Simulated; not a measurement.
# WH+ (quintet): trial inputs and their diagnosis

1 input is run for WH+ (quintet) as typed; the log has to tell whether the result can be used and what must change.

Computed with an electronic-structure code, Gaussian basis. Level: the settings change from run to run.

8 further runs of the same task are left out: 2 for a known fault of the program, 2 that didn't finish, 4 set aside as unsound or not needed.

**1. What is computed**

The geometry is a PBE0/def2-TZVP stationary point (not a proven minimum). No spin-orbit coupling is included. Elements past krypton take def2 core potentials.

2 atoms, charge 1, spin multiplicity 5.

Atoms are counted from 1 here; the program's logs count them from 0.

Bond lengths: W1–H2 1.690 Å.

**2. Attempt 1**

in.yaml reads:

```yaml
crystal:
  periodic: [false, false, false]
  atoms:
    - {symbol: W, position_ang: [0.000000, 0.000000, 0.000000]}
    - {symbol: H, position_ang: [0.000000, 0.000000, 1.689800]}
basis:
  gaussian: {orbitals: def2-TZVP, fitting: {mean_field: def2-universal-jkfit}}
total_charge: 1
magnetization: {spin_polarized: false, initial_magnetization: 4}
correlation: {method: fic_mrcisd_q, electrons: all}
scf: {lower_state_search: off}
```

Run with:

```
$ dft run in.yaml --threads 1 --pin off --events-out ev --progress --plain --max-ram 2393MiB
```

Standard output:

```text
Error: this correlation method needs an active space: name one as the reference
```

Wall time 0.03 s (1 thread of Arm Neoverse V2, shared host).

Diagnosis: The run was refused. This method needs an active space and has none. Cure: add an active_space block.

**3. How the runs ended**

```
attempt                     level    ended                                           cause    time
      1  'fic_mrcisd_q'/def2-TZVP  refused  this method needs an active space and has none  0.03 s
```

1 refused.
